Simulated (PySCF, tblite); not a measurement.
# C₇H₉ClNP: geometry, infrared bands and NMR shifts

Wanted: the infrared bands and NMR shifts of C₇H₉ClNP (`CN(C)c1ccc(Cl)cp1`), by calculation.

Computed with tblite 0.8.0 and PySCF 2.14.0, with density-fitted response routines of our own, on a single molecule in the gas phase. Atoms are numbered from 0 throughout.

## Step 1: The starting structure

19 atoms, charge 0, multiplicity 1; geometry from: force field or distance geometry start.

Bonds of the start (Å): C0–N1 1.44, N1–C2 1.46, N1–C3 1.39, C3–C4 1.43, C4–C5 1.41, C5–C6 1.40, C6–Cl7 1.74, C6–C8 1.38, C8–P9 1.84, P9–C3 1.87, C0–H10 1.09, C0–H11 1.10, C0–H12 1.11, C2–H13 1.10, C2–H14 1.09, C2–H15 1.10, C4–H16 1.08, C5–H17 1.10, C8–H18 1.09.

## Step 2: Optimising the geometry with GFN2-xTB

Job settings and geometry (Å):

```
{"job": {"kind": "relax", "xc": "GFN2-xTB", "basis": "xTB"}, "charge": 0, "multiplicity": 1}
C     -2.264900     1.251000    -0.210500
N     -1.439200     0.084500     0.002100
C     -2.099600    -1.200900     0.205200
C     -0.048800     0.176900     0.033100
C      0.784700    -0.959500     0.262700
C      2.193400    -1.000500     0.305100
C      3.020500     0.122700     0.144900
Cl     4.740000    -0.112200     0.247300
C      2.556700     1.400700    -0.078100
P      0.774100     1.837800    -0.203900
H     -2.075000     1.703600    -1.188900
H     -2.132600     1.995200     0.582700
H     -3.344300     1.000200    -0.191600
H     -3.194500    -1.100000     0.147800
H     -1.823300    -1.902300    -0.575700
H     -1.879500    -1.617500     1.198400
H      0.308100    -1.923800     0.403700
H      2.663100    -1.975800     0.483500
H      3.251300     2.229100    -0.186900
```

Launch:

```bash
> OMP_NUM_THREADS=1 python probes_run.py task.json out
```

The driver reads the jobs from task.json and runs them one after another.

**Question.** This job is followed by: GFN2-xTB harmonic vibrations, gas phase; GIAO PBE0/pcSseg-1 NMR shielding, non-relativistic, gas phase. Predict these results of the whole session: strongest single infrared mode (GFN2-xTB); zero-point energy (GFN2-xTB); ¹³C shifts against TMS (PBE0/pcSseg-1, means over atoms taken as alike); ¹H shifts against TMS (PBE0/pcSseg-1, means over atoms taken as alike); ¹⁵N shifts against NH3 (PBE0/pcSseg-1); ³⁵Cl shifts against HCl (PBE0/pcSseg-1); ³¹P shifts against H3PO4 (PBE0/pcSseg-1); surface potential, least and greatest.

The runs gave:

| quantity | value |
| --- | --- |
| strongest single infrared mode (GFN2-xTB) | 1400 cm⁻¹, 188 km/mol |
| zero-point energy (GFN2-xTB) | 89.6 kcal/mol |
| ¹³C shifts against TMS (PBE0/pcSseg-1, means over atoms taken as alike) | 179.6, 160.0, 137.6, 136.7, 117.8, 44.6 ppm |
| ¹H shifts against TMS (PBE0/pcSseg-1, means over atoms taken as alike) | 8.77, 7.56, 6.87, 3.26 ppm |
| ¹⁵N shifts against NH3 (PBE0/pcSseg-1) | 91.5 ppm |
| ³⁵Cl shifts against HCl (PBE0/pcSseg-1) | 258 ppm |
| ³¹P shifts against H3PO4 (PBE0/pcSseg-1) | 143.0 ppm |
| surface potential, least and greatest | -0.77 V and 1.31 V |

In words: The optimisation took 34 steps and gained 0.466 eV; among the close pairs (by a distance rule), C8–P9 changed most, from 1.840 to 1.730 Å. All 51 modes are real, so the xTB geometry is a minimum. The strongest single mode, at 1400 cm⁻¹, has its largest shares on H12, C3, C6 and H11 (the list is cut at 4 atoms). GFN2-xTB is a fitted tight-binding method: band positions and strengths are rough. Its intensities can rank the bands wrongly. NICS(1)zz of -23 ppm above the planar ring from C3 marks a diatropic (aromatic) ring current. At PBE0/pcSseg-1, counted by nearest atom on the grid, the HOMO lies on N1 27 %; P9 20 %, the LUMO on P9 31 %; C5, C8 about 17 % each.

Wall-clock times with 19 atoms in the input: PBE0/pcSseg-1 NMR shielding in PySCF, 73 s, on one thread of Arm Neoverse V1. The times give a sense of scale. The hosts were shared, so the times are rough.
